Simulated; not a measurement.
# SnAs: candidate structures

Which of 2 starting structures gives the lowest energy for SnAs? Each is relaxed alike.

Program: an electronic-structure code. Level of theory: DFT PBE, scalar-relativistic, plane waves, PAW. These are calculated values, not measurements.

## (1) The starting structure

Symmetry: Pm-3m, No. 221, cubic system. Conventional cell: a = 3.596 Å, b = 3.596 Å, c = 3.596 Å, α = 90.00°, β = 90.00°, γ = 90.00°. Sn (site symmetry m-3m) is surrounded by 8 As at 3.11 Å. Around As (site symmetry m-3m) lie 8 Sn at 3.11 Å.

Structure file:

```
Sn As
1.0
     3.59585    0.00000    0.00000
     0.00000    3.59585    0.00000
     0.00000    0.00000    3.59585
Sn As
1 1
Direct
  0.00000 0.00000 0.00000
  0.50000 0.50000 0.50000
```

This is candidate A: caesium chloride type (Pm-3m, No. 221).

## (2) A first look at the start (candidate A)

File input.yaml:

```yaml
crystal:
  lattice:
    - [3.5958471213, 0.0, 0.0]
    - [0.0, 3.5958471213, 0.0]
    - [0.0, 0.0, 3.5958471213]
  atoms:
    - { symbol: Sn, position: [0.0, 0.0, 0.0] }
    - { symbol: As, position: [0.5, 0.5, 0.5] }
basis:
  ecutwfc: 420
kpoints:
  mp_grid: { grid: [6, 6, 6] }
hamiltonian:
  xc: pbe
scf:
  occupations: { method: gaussian, width: 0.1 }
  lower_state_search: "off"
output:
  forces: true
  stress: true
  eigenvalues: true
```

The run is started by

```bash
> dft run input.yaml --threads 1 --pin off --max-ram 2560MiB --backend cpu --events-out ev --progress --plain --runs-dir out
```

The program printed, cut to the lines that bear on the results:

```text
[...]
SCF converged after 6 iterations
Free energy (F): -10880.015118 eV
[...]
E sigma→0 (E₀):  -10880.011606 eV
Entropy (-TS):   -0.007023 eV (-3.512 meV/atom)
Fermi energy:    11.312871 eV
[...]
--- Forces (eV/Å), atoms counted from 1 ---
  atom   1  Sn    -0.00000000    -0.00000000     0.00000000
  atom   2  As     0.00000000     0.00000000     0.00000000
[...]
--- Stress (GPa, compression-positive) ---
       -0.703897       0.000000       0.000000
       -0.000000      -0.703897       0.000000
        0.000000       0.000000      -0.703897
  P = ⅓ Tr σ = -0.7039 GPa (-7.039 kbar)
--- Band table (eV; the first three rows and the last of 20) ---
  k-point 0: bands = ["-24.4169", "-24.4169", "-24.4148", "-24.4148", "-24.4148", "-10.3310", "-10.3310", "-10.2448", "-10.2448", "-10.2448", "-1.7186", "6.8391", "9.9270", "9.9270", "9.9270", "15.3199", "15.3199", "18.5313", "18.5313"]
[...]
```

It took 1.4 s on 1 thread of Arm Neoverse V1, shared host; peak memory 0.29 GiB.

From the probe: pressure -0.7 GPa, largest force 0.00 eV/Å, gap on this mesh none (metal). By this gap the next run takes a mesh of 16×16×16.

## (3) The relaxation (candidate A)

input.yaml: that of step 2 with these lines changed.

```diff
@@ -11,3 +11,3 @@
 kpoints:
-  mp_grid: { grid: [6, 6, 6] }
+  mp_grid: { grid: [16, 16, 16] }
 hamiltonian:
@@ -16,3 +16,2 @@
   occupations: { method: gaussian, width: 0.1 }
-  lower_state_search: "off"
 output:
@@ -21 +20,6 @@
   eigenvalues: true
+relax:
+  adjacent_minimum: "off"
+  f_tol: 0.01
+  max_steps: 80
+  cell: { stress_tol: 0.05 }
```

The run is started by

```bash
> dft run input.yaml --threads 1 --pin off --max-ram 2560MiB --backend cpu --events-out ev --progress --plain --runs-dir out
```

The program printed, cut to the lines that bear on the results:

```text
Warning: RAYON_NUM_THREADS=1 ignored (pool sized by the plan → 1); use --threads N
[...]
Pseudopotentials: kind: paw
Pseudopotential: Sn, paw, valence charge 14, recommended cutoff 420 eV (normal), Sn.paw
Pseudopotential: As, paw, valence charge 15, recommended cutoff 420 eV (normal), As.paw
Functional definition: PBE
[...]
Crystal: 2 atoms, lattice volume = 46.495 Å³
[...]
  F+E_penalty+E_count = -10879.97860992 eV   max|allowed force component| = 3.924e-31 eV/Å   (the final SCF, on the basis selected at the relaxed cell)
  cell:  # Å, volume = 46.2925 Å³
    - [3.590627494553215, 9.629649721936178e-35, 2.246918268451775e-34]
    - [2.8888949165808538e-34, 3.590627494553215, 0.0]
    - [2.8888949165808538e-34, 0.0, 3.590627494553215]
  atoms:
    - { symbol: Sn, position: [-2.6779919715984805e-35, 1.0148414623162799e-48, 2.231659976331391e-36] }
    - { symbol: As, position: [0.5, 0.5, 0.5] }
```

Run time: 34 s. Hardware: 1 thread of Arm Neoverse V1, shared host; peak memory 0.41 GiB.

The steps of the relaxation:

| step | energy from step 1 (eV/cell) | largest force component (eV/Å) | pressure (GPa) | volume (Å³) |
| --- | --- | --- | --- | --- |
| 1 | 0.0000 | 0.0000 | -0.25 | 46.49 |
| 2 | -0.0002 | 0.0000 | 0.08 | 46.23 |
| 3 | -0.0002 | 0.0000 | 0.00 | 46.29 |
| 4 | -0.0002 | 0.0000 | 0.00 | 46.29 |

Step 1 is the start. Step 4 repeats the geometry before it on a plane-wave basis chosen anew for that cell, so its energy need not be comparable with the rows above.

|  | before | after | change |
| --- | --- | --- | --- |
| a (Å) | 3.596 | 3.591 | -0.1 % |
| b (Å) | 3.596 | 3.591 | -0.1 % |
| c (Å) | 3.596 | 3.591 | -0.1 % |
| volume (Å³/atom) | 23.25 | 23.15 | -0.4 % |
| shortest distance (Å) | 3.114 | 3.110 | -0.1 % |
| space group (0.01 Å) | Pm-3m | Pm-3m | same |

Forces and stress were held to the start's 48 operations: a distortion of lower symmetry was not tested.

## (4) The same system, input altered

File input.yaml:

```yaml
crystal:
  lattice:
    - [3.5906274946, 0.0, 0.0]
    - [0.0, 3.5906274946, 0.0]
    - [0.0, 0.0, 3.5906274946]
  atoms:
    - { symbol: Sn, position: [0.0, 0.0, 0.0] }
    - { symbol: As, position: [0.5, 0.5, 0.5] }
basis:
  ecutwfc: 420
kpoints:
  mp_grid: { grid: [1, 1, 1] }
hamiltonian:
  xc: pbe
scf:
  occupations: { method: gaussian, width: 0.1 }
  max_iter: 100
output:
  forces: true
  eigenvalues: true
  stress: true
```

The run is started by

```bash
> dft run input.yaml --threads 1 --pin off --max-ram 2560MiB --backend cpu --events-out ev --progress --plain --runs-dir out
```

The program printed, cut to the lines that bear on the results:

```text
Warning: RAYON_NUM_THREADS=1 ignored (pool sized by the plan → 1); use --threads N
[...]
Pseudopotentials: kind: paw
Pseudopotential: Sn, paw, valence charge 14, recommended cutoff 420 eV (normal), Sn.paw
Pseudopotential: As, paw, valence charge 15, recommended cutoff 420 eV (normal), As.paw
Functional definition: PBE
[...]
Crystal: 2 atoms, lattice volume = 46.293 Å³
[...]
  atom   2  As    -0.00000000    -0.00000000     0.00000000
[...]
--- Stress (GPa, compression-positive) ---
       31.704510       0.000000       0.000000
        0.000000      31.704510       0.000000
        0.000000       0.000000      31.704510
  P = ⅓ Tr σ = 31.7045 GPa (317.045 kbar)
--- Band table (eV) ---
  k-point 0: bands = ["-22.9280", "-22.9280", "-22.9128", "-22.9128", "-22.9128", "-10.0783", "-10.0783", "-9.9631", "-9.9631", "-9.9631", "-1.3038", "7.2868", "10.2593", "10.2593", "10.2593", "15.7349", "15.7349", "18.8924", "18.8924"]
```

It took 0.54 s on 1 thread of Arm Neoverse V1, shared host; peak memory 0.26 GiB.

## (5) A look at that input

This run ends as converged. It gives a pressure of 32 GPa, far from the sound run.

The suspect setting: kpoints.mp_grid.grid is [1, 1, 1]. One k-point can't sample the Brillouin zone of so small a cell.

The way back: set kpoints.mp_grid.grid to [16, 16, 16].

| run | ending | energy change | pressure (GPa) | gap (eV) | force (eV/Å) | cycles | time |
| --- | --- | --- | --- | --- | --- | --- | --- |
| step 3 | converged | 0 | 0.0 | 0.00 | 0.00 | - | 34 s |
| altered | converged | +2.66 eV/atom | 31.7 | 0.00 | 0.00 | 7 | 0.54 s |

Changing the k-point mesh moves the energy by +2.66 eV/atom, and the pressure goes from 0.0 to 31.7 GPa. The energy is not variational in the mesh, so the sign tells nothing.

## (6) Reference for the rattle test (candidate A)

File input.yaml:

```yaml
crystal:
  lattice:
    - [0.0, -3.5906274946, 0.0]
    - [-7.1812549891, 0.0, 0.0]
    - [0.0, 0.0, -7.1812549891]
  atoms:
    - { symbol: Sn, position: [1.0, 0.5, 1.0] }
    - { symbol: Sn, position: [1.0, 0.5, 0.5] }
    - { symbol: Sn, position: [1.0, 0.0, 1.0] }
    - { symbol: Sn, position: [1.0, 1.0, 0.5] }
    - { symbol: As, position: [0.5, 0.75, 0.75] }
    - { symbol: As, position: [0.5, 0.75, 0.25] }
    - { symbol: As, position: [0.5, 0.25, 0.75] }
    - { symbol: As, position: [0.5, 0.25, 0.25] }
basis:
  ecutwfc: 420
kpoints:
  mp_grid: { grid: [6, 4, 4] }
hamiltonian:
  xc: pbe
scf:
  occupations: { method: gaussian, width: 0.1 }
output:
  forces: true
  stress: true
  eigenvalues: true
```

The run is started by

```bash
> dft run input.yaml --threads 1 --pin off --max-ram 2560MiB --backend cpu --events-out ev --progress --plain --runs-dir out
```

The program printed, cut to the lines that bear on the results:

```text
Warning: RAYON_NUM_THREADS=1 ignored (pool sized by the plan → 1); use --threads N
[...]
Pseudopotentials: kind: paw
Pseudopotential: Sn, paw, valence charge 14, recommended cutoff 420 eV (normal), Sn.paw
Pseudopotential: As, paw, valence charge 15, recommended cutoff 420 eV (normal), As.paw
Functional definition: PBE
[...]
Crystal: 8 atoms, lattice volume = 185.170 Å³
[...]
  atom   5  As     0.00000000    -0.00000000    -0.00000000
  atom   6  As     0.00000000    -0.00000000    -0.00000000
  atom   7  As     0.00000000    -0.00000000     0.00000000
  atom   8  As     0.00000000    -0.00000000     0.00000000
[...]
--- Stress (GPa, compression-positive) ---
        0.469871      -0.000000      -0.000000
       -0.000000      -0.756853       0.000000
       -0.000000       0.000000       0.469871
  P = ⅓ Tr σ = 0.0610 GPa (0.610 kbar)
--- Band table (eV; the first three rows and the last of 24) ---
[...]
```

It took 18 s on 1 thread of Arm Neoverse V1, shared host; peak memory 0.54 GiB.

The cell is 4 times the relaxed one, so that distortions of longer period can show.

## (7) Rattled and relaxed without symmetry (candidate A)

Atoms are moved at random (σ = 0.15 Å a coordinate) and the cell is strained at random by about 1.5 %.

File input.yaml:

```yaml
crystal:
  lattice:
    - [0.0564794444, -3.6837444128, -0.0769633038]
    - [-7.1017245483, 0.1129588888, 0.0422321819]
    - [0.0422321819, -0.1539266076, -7.2303275364]
  atoms:
    - { symbol: Sn, position: [1.0209587219, 0.5119197995, 0.9846758328] }
    - { symbol: Sn, position: [1.0474295357, 0.4907084955, 0.498156743] }
    - { symbol: Sn, position: [0.9492866352, 0.0040084418, 1.0348824447] }
    - { symbol: Sn, position: [0.9264656812, 0.9558753157, 0.5029447276] }
    - { symbol: As, position: [0.4933205482, 0.76313542, 0.7711578133] }
    - { symbol: As, position: [0.5050757695, 0.740954249, 0.2348003316] }
    - { symbol: As, position: [0.5391793495, 0.2311408079, 0.7403747839] }
    - { symbol: As, position: [0.5182837588, 0.3022574707, 0.2330073231] }
basis:
  ecutwfc: 420
kpoints:
  mp_grid: { grid: [6, 4, 4] }
hamiltonian:
  xc: pbe
scf:
  occupations: { method: gaussian, width: 0.1 }
output:
  forces: true
  stress: true
  eigenvalues: true
relax:
  adjacent_minimum: "off"
  f_tol: 0.015
  max_steps: 120
  cell: { stress_tol: 0.15 }
```

The run is started by

```bash
> dft run input.yaml --threads 1 --pin off --max-ram 2560MiB --backend cpu --events-out ev --progress --plain --runs-dir out
```

The program printed:

```text
Warning: RAYON_NUM_THREADS=1 ignored (pool sized by the plan → 1); use --threads N
Engine: dft, aarch64-unknown-linux-gnu
Pseudopotentials: kind: paw
Pseudopotential: Sn, paw, valence charge 14, recommended cutoff 420 eV (normal), Sn.paw
Pseudopotential: As, paw, valence charge 15, recommended cutoff 420 eV (normal), As.paw
Functional definition: PBE
  parameter kappa = 0.804
  parameter beta = 0.06672455060314922
  exchange = pbe_x(kappa = kappa, mu = beta*pi^2/3)
  correlation = pbe_c(beta = beta)
Crystal: 8 atoms, lattice volume = 189.016 Å³
Basis set: ecut = 420 eV, 3687 PW (Γ), exchange–correlation on 50×96×100 points (8 copies of the dense FFT grid, shifted against one another)
Bands: 70, of which v1, the nominal top of the filled ones, is band 58 counted from 1 (57 counted from 0)
Symmetry: 1 space group operations
Space group: P1 (ITA 1), of the structure as read, at distance tolerance 5.7e-5 Å
k-points: 52 of 96 (time reversal used)
Non-local potential: Sn, projectors of the file, l = 0: 2, l = 1: 2, l = 2: 2, l = 3: 2
Non-local potential: As, projectors of the file, l = 0: 2, l = 1: 2, l = 2: 3, l = 3: 1
PAW form: soft (Blöchl's): semilocal exchange-correlation on the pseudo side does not see the compensation charge
PAW one-centre angular grid: Sn, 590 points (default); XC on 64 Gauss nodes
PAW one-centre angular grid: As, 590 points (default); XC on 64 Gauss nodes
Initial density: superposition of atomic densities (neutral atoms: chi_scale 0, normalization atom), corrected by the library's trained network
Initial wavefunctions: pseudopotential atomic-orbital guess
Functional: x = pbe(κ = 0.804, μ = 0.2195149727645171), c = pbe(β = 0.06672455060314922)
SCF iter   1: F=—  HF=-43519.685153 eV  |F-HF|=—  |Δ(HF+E_count)|=         —  Δρ=2.01e-3  dr2=1.98e-2  ethr=1.77e-3  ⟨swp⟩=6.9  Hψ=14015  notcnv=0  defer=25
preconditioner: auto → Kerker (q_TF=auto, 2.515 Å⁻¹)  [metal: Δε(μ)=0.020 eV  Ē_g=16.533 eV  σ=0.100 eV  W_gap=0.11  n_scr=50 (ndim 8)  ℏωp=23.5 eV  f_vac=0.000  D(μ)=4.83/eV (n_scr^D=36)]
SCF iter   2: F=—  HF=-43519.680791 eV  |F-HF|=—  |Δ(HF+E_count)|=   4.36e-3  Δρ=1.05e-3  dr2=4.38e-3  ethr=1.70e-5  ⟨swp⟩=2.0  Hψ=6001  notcnv=0  defer=30
SCF iter   3: F=—  HF=-43519.680632 eV  |F-HF|=—  |Δ(HF+E_count)|=   1.59e-4  Δρ=4.30e-4  dr2=6.30e-4  ethr=3.77e-6  ⟨swp⟩=2.9  Hψ=5963  notcnv=0  defer=30
SCF iter   4: F=—  HF=-43519.680585 eV  |F-HF|=—  |Δ(HF+E_count)|=   4.68e-5  Δρ=1.89e-4  dr2=1.03e-4  ethr=5.43e-7  ⟨swp⟩=2.0  Hψ=3724  notcnv=0  defer=30
SCF iter   5: F=—  HF=-43519.680574 eV  |F-HF|=—  |Δ(HF+E_count)|=   1.07e-5  Δρ=5.83e-5  dr2=1.09e-5  ethr=8.88e-8  ⟨swp⟩=2.0  Hψ=5371  notcnv=0  defer=30
SCF iter   6: F=—  HF=-43519.680555 eV  |F-HF|=—  |Δ(HF+E_count)|=   1.89e-5  Δρ=3.27e-5  dr2=2.55e-6  ethr=9.40e-9  ⟨swp⟩=2.0  Hψ=6147  notcnv=0  defer=30
SCF iter   7: F=—  HF=-43519.680555 eV  |F-HF|=—  |Δ(HF+E_count)|=   2.41e-7  Δρ=6.58e-6  dr2=2.21e-7  ethr=2.20e-9  ⟨swp⟩=2.0  Hψ=5733  notcnv=0  defer=30
SCF iter   8: F=-43519.680555 eV  HF=-43519.680555 eV  |F-HF|=4.44e-8  |Δ(HF+E_count)|=   2.57e-8  Δρ=2.93e-6  dr2=2.96e-8  ethr=8.62e-11  ⟨swp⟩=10.0  Hψ=16451  notcnv=0
SCF 1 converged in 8 iterations: F = -43519.680555 eV  dr2 = 2.96e-8
relax step   1: F+E_penalty+E_count = -43519.68055516 eV  Δ(F+E_penalty+E_count) = +0.000e0 eV  max|allowed force component| = 4.916e-1 eV/Å  Δτ_max = 0.0000 Å  P = +0.985 GPa  Ω = 189.016 Å³  (8 SCF iters, dr2 threshold 1.00e-7 eV, accepted)
Crystal: 8 atoms, lattice volume = 191.187 Å³
Basis set: ecut = 420 eV, 3729 PW (Γ), exchange–correlation on 50×96×100 points (8 copies of the dense FFT grid, shifted against one another)
Initial density: handed on by an earlier stage of this run
Initial wavefunctions: those handed on with the density
iter 1 solved again at ethr=1.71e-4 eV; its pass at ethr=3.10e-3 eV (dr2=1.98e-1 eV) is discarded
SCF iter   1: F=—  HF=-43519.879877 eV  |F-HF|=—  |Δ(HF+E_count)|=         —  Δρ=5.66e-3  dr2=1.97e-1  ethr=1.71e-4  ⟨swp⟩=1.6  Hψ=19427  notcnv=0
preconditioner: auto → Kerker (q_TF=auto, 2.510 Å⁻¹)  [metal: Δε(μ)=0.005 eV  Ē_g=16.484 eV  σ=0.100 eV  W_gap=0.03  n_scr=50 (ndim 8)  ℏωp=23.4 eV  f_vac=0.000  D(μ)=4.73/eV (n_scr^D=34)]
SCF iter   2: F=—  HF=-43519.860548 eV  |F-HF|=—  |Δ(HF+E_count)|=   1.93e-2  Δρ=2.75e-3  dr2=4.07e-2  ethr=1.70e-4  ⟨swp⟩=1.0  Hψ=3640  notcnv=0
SCF iter   3: F=—  HF=-43519.856453 eV  |F-HF|=—  |Δ(HF+E_count)|=   4.09e-3  Δρ=7.93e-4  dr2=2.65e-3  ethr=3.51e-5  ⟨swp⟩=2.0  Hψ=5214  notcnv=0
SCF iter   4: F=—  HF=-43519.856128 eV  |F-HF|=—  |Δ(HF+E_count)|=   3.25e-4  Δρ=4.16e-4  dr2=3.54e-4  ethr=2.28e-6  ⟨swp⟩=2.0  Hψ=6657  notcnv=0
SCF iter   5: F=—  HF=-43519.856127 eV  |F-HF|=—  |Δ(HF+E_count)|=   1.27e-6  Δρ=8.65e-5  dr2=3.52e-5  ethr=3.05e-7  ⟨swp⟩=2.0  Hψ=4410  notcnv=0
SCF iter   6: F=—  HF=-43519.856122 eV  |F-HF|=—  |Δ(HF+E_count)|=   4.27e-6  Δρ=3.49e-5  dr2=4.62e-6  ethr=3.03e-8  ⟨swp⟩=2.9  Hψ=6711  notcnv=0
SCF iter   7: F=-43519.856122 eV  HF=-43519.856122 eV  |F-HF|=2.47e-7  |Δ(HF+E_count)|=   2.07e-7  Δρ=9.78e-6  dr2=3.37e-7  ethr=6.90e-10  ⟨swp⟩=7.3  Hψ=17030  notcnv=0
SCF 2 converged in 7 iterations: F = -43519.856122 eV  dr2 = 3.37e-7
relax step   2: F+E_penalty+E_count = -43519.85612202 eV  Δ(F+E_penalty+E_count) = -1.756e-1 eV  max|allowed force component| = 2.581e-1 eV/Å  Δτ_max = 0.1578 Å  P = -0.272 GPa  Ω = 191.187 Å³  energy of the carried Pulay correction = -4.816e-4 eV  (7 SCF iters, dr2 threshold 8.00e-7 eV, accepted)
Crystal: 8 atoms, lattice volume = 190.353 Å³
Basis set: ecut = 420 eV, 3717 PW (Γ), exchange–correlation on 50×96×100 points (8 copies of the dense FFT grid, shifted against one another)
iter 1 solved again at ethr=7.07e-5 eV; its pass at ethr=3.10e-3 eV (dr2=8.20e-2 eV) is discarded
SCF iter   1: F=—  HF=-43520.132978 eV  |F-HF|=—  |Δ(HF+E_count)|=         —  Δρ=7.22e-3  dr2=8.27e-2  ethr=7.07e-5  ⟨swp⟩=1.6  Hψ=20770  notcnv=0
preconditioner: auto → Kerker (q_TF=auto, 2.512 Å⁻¹)  [metal: Δε(μ)=0.019 eV  Ē_g=16.552 eV  σ=0.100 eV  W_gap=0.10  n_scr=50 (ndim 8)  ℏωp=23.5 eV  f_vac=0.000  D(μ)=4.66/eV (n_scr^D=32)]
SCF iter   2: F=—  HF=-43520.125478 eV  |F-HF|=—  |Δ(HF+E_count)|=   7.50e-3  Δρ=4.42e-3  dr2=3.22e-2  ethr=7.07e-5  ⟨swp⟩=1.0  Hψ=3640  notcnv=0
SCF iter   3: F=—  HF=-43520.123735 eV  |F-HF|=—  |Δ(HF+E_count)|=   1.74e-3  Δρ=7.19e-4  dr2=1.42e-3  ethr=2.78e-5  ⟨swp⟩=2.1  Hψ=6325  notcnv=0
SCF iter   4: F=—  HF=-43520.123702 eV  |F-HF|=—  |Δ(HF+E_count)|=   3.35e-5  Δρ=2.71e-4  dr2=3.02e-4  ethr=1.23e-6  ⟨swp⟩=2.0  Hψ=6660  notcnv=0
SCF iter   5: F=—  HF=-43520.123527 eV  |F-HF|=—  |Δ(HF+E_count)|=   1.74e-4  Δρ=9.19e-5  dr2=2.85e-5  ethr=2.61e-7  ⟨swp⟩=2.0  Hψ=6659  notcnv=0
SCF iter   6: F=—  HF=-43520.123529 eV  |F-HF|=—  |Δ(HF+E_count)|=   2.17e-6  Δρ=4.21e-5  dr2=5.32e-6  ethr=2.45e-8  ⟨swp⟩=2.0  Hψ=6035  notcnv=0
SCF iter   7: F=-43520.123529 eV  HF=-43520.123530 eV  |F-HF|=4.97e-7  |Δ(HF+E_count)|=   2.69e-7  Δρ=1.08e-5  dr2=5.38e-7  ethr=6.90e-10  ⟨swp⟩=4.2  Hψ=17265  notcnv=0
SCF 3 converged in 7 iterations: F = -43520.123529 eV  dr2 = 5.38e-7
relax step   3: F+E_penalty+E_count = -43520.12352914 eV  Δ(F+E_penalty+E_count) = -2.674e-1 eV  max|allowed force component| = 3.785e-1 eV/Å  Δτ_max = 0.2000 Å  P = +0.250 GPa  Ω = 190.353 Å³  energy of the carried Pulay correction = -2.974e-4 eV  (7 SCF iters, dr2 threshold 8.00e-7 eV, accepted)
Crystal: 8 atoms, lattice volume = 190.417 Å³
iter 1 solved again at ethr=6.96e-5 eV; its pass at ethr=3.10e-3 eV (dr2=8.07e-2 eV) is discarded
SCF iter   1: F=—  HF=-43520.313626 eV  |F-HF|=—  |Δ(HF+E_count)|=         —  Δρ=6.90e-3  dr2=8.11e-2  ethr=6.96e-5  ⟨swp⟩=1.7  Hψ=20005  notcnv=0
preconditioner: auto → Kerker (q_TF=auto, 2.512 Å⁻¹)  [metal: Δε(μ)=0.006 eV  Ē_g=16.642 eV  σ=0.100 eV  W_gap=0.03  n_scr=54 (ndim 8)  ℏωp=23.5 eV  f_vac=0.000  D(μ)=4.97/eV (n_scr^D=36)]
SCF iter   2: F=—  HF=-43520.305103 eV  |F-HF|=—  |Δ(HF+E_count)|=   8.52e-3  Δρ=4.12e-3  dr2=2.82e-2  ethr=6.96e-5  ⟨swp⟩=1.0  Hψ=3640  notcnv=0
SCF iter   3: F=—  HF=-43520.303216 eV  |F-HF|=—  |Δ(HF+E_count)|=   1.89e-3  Δρ=7.65e-4  dr2=1.80e-3  ethr=2.43e-5  ⟨swp⟩=2.0  Hψ=6690  notcnv=0
SCF iter   4: F=—  HF=-43520.302580 eV  |F-HF|=—  |Δ(HF+E_count)|=   6.35e-4  Δρ=4.25e-4  dr2=5.90e-4  ethr=1.55e-6  ⟨swp⟩=2.0  Hψ=6660  notcnv=0
SCF iter   5: F=—  HF=-43520.302528 eV  |F-HF|=—  |Δ(HF+E_count)|=   5.28e-5  Δρ=1.23e-4  dr2=5.73e-5  ethr=5.08e-7  ⟨swp⟩=2.0  Hψ=4414  notcnv=0
SCF iter   6: F=—  HF=-43520.302521 eV  |F-HF|=—  |Δ(HF+E_count)|=   7.02e-6  Δρ=4.99e-5  dr2=7.03e-6  ethr=4.94e-8  ⟨swp⟩=2.0  Hψ=6143  notcnv=0
SCF iter   7: F=—  HF=-43520.302520 eV  |F-HF|=—  |Δ(HF+E_count)|=   6.44e-7  Δρ=2.12e-5  dr2=2.13e-6  ethr=6.06e-9  ⟨swp⟩=2.0  Hψ=6663  notcnv=0
SCF iter   8: F=-43520.302519 eV  HF=-43520.302519 eV  |F-HF|=1.56e-7  |Δ(HF+E_count)|=   7.16e-7  Δρ=8.93e-6  dr2=2.73e-7  ethr=6.90e-10  ⟨swp⟩=7.1  Hψ=18402  notcnv=0
SCF 4 converged in 8 iterations: F = -43520.302519 eV  dr2 = 2.73e-7
relax step   4: F+E_penalty+E_count = -43520.30251916 eV  Δ(F+E_penalty+E_count) = -1.790e-1 eV  max|allowed force component| = 5.093e-1 eV/Å  Δτ_max = 0.1948 Å  P = +1.271 GPa  Ω = 190.417 Å³  energy of the carried Pulay correction = -3.115e-4 eV  (8 SCF iters, dr2 threshold 8.00e-7 eV, accepted)
Crystal: 8 atoms, lattice volume = 191.873 Å³
Basis set: ecut = 420 eV, 3753 PW (Γ), exchange–correlation on 50×96×100 points (8 copies of the dense FFT grid, shifted against one another)
iter 1 solved again at ethr=6.59e-5 eV; its pass at ethr=3.10e-3 eV (dr2=7.64e-2 eV) is discarded
SCF iter   1: F=—  HF=-43520.677846 eV  |F-HF|=—  |Δ(HF+E_count)|=         —  Δρ=7.01e-3  dr2=7.65e-2  ethr=6.59e-5  ⟨swp⟩=1.5  Hψ=20783  notcnv=0
preconditioner: auto → Kerker (q_TF=auto, 2.509 Å⁻¹)  [metal: Δε(μ)=0.024 eV  Ē_g=16.699 eV  σ=0.100 eV  W_gap=0.14  n_scr=52 (ndim 8)  ℏωp=23.4 eV  f_vac=0.000  D(μ)=2.54/eV (n_scr^D=8)]
SCF iter   2: F=—  HF=-43520.668219 eV  |F-HF|=—  |Δ(HF+E_count)|=   9.63e-3  Δρ=4.11e-3  dr2=2.85e-2  ethr=6.59e-5  ⟨swp⟩=1.0  Hψ=3640  notcnv=0
SCF iter   3: F=—  HF=-43520.665118 eV  |F-HF|=—  |Δ(HF+E_count)|=   3.10e-3  Δρ=6.51e-4  dr2=1.47e-3  ethr=2.46e-5  ⟨swp⟩=2.0  Hψ=6556  notcnv=0
SCF iter   4: F=—  HF=-43520.664958 eV  |F-HF|=—  |Δ(HF+E_count)|=   1.60e-4  Δρ=2.87e-4  dr2=3.48e-4  ethr=1.27e-6  ⟨swp⟩=2.0  Hψ=6660  notcnv=0
SCF iter   5: F=—  HF=-43520.664843 eV  |F-HF|=—  |Δ(HF+E_count)|=   1.15e-4  Δρ=9.95e-5  dr2=4.58e-5  ethr=3.00e-7  ⟨swp⟩=2.0  Hψ=6659  notcnv=0
SCF iter   6: F=—  HF=-43520.664840 eV  |F-HF|=—  |Δ(HF+E_count)|=   3.16e-6  Δρ=4.79e-5  dr2=8.10e-6  ethr=3.95e-8  ⟨swp⟩=2.0  Hψ=6659  notcnv=0
SCF iter   7: F=—  HF=-43520.664840 eV  |F-HF|=—  |Δ(HF+E_count)|=   4.27e-7  Δρ=1.47e-5  dr2=8.70e-7  ethr=6.98e-9  ⟨swp⟩=2.0  Hψ=6659  notcnv=0
```

Run time: 8 min. Hardware: 1 thread of Arm Neoverse V1, shared host.

It was stopped at the time limit.

## (8) Candidate B: tungsten carbide type (P-6m2, No. 187)

It takes space group P-6m2 (No. 187, hexagonal). Conventional cell: a = 3.724 Å, b = 3.724 Å, c = 3.632 Å, α = 90.00°, β = 90.00°, γ = 120.00°. Around Sn (site symmetry -6m2) lie 6 As at 2.81 Å. Around As (site symmetry -6m2) lie 6 Sn at 2.81 Å.

```
Sn As
1.0
     3.72352    0.00000    0.00000
    -1.86176    3.22467    0.00000
     0.00000    0.00000    3.63173
Sn As
1 1
Direct
  0.00000 0.00000 0.00000
  0.66667 0.33333 0.50000
```

[end of part 1 of 3]
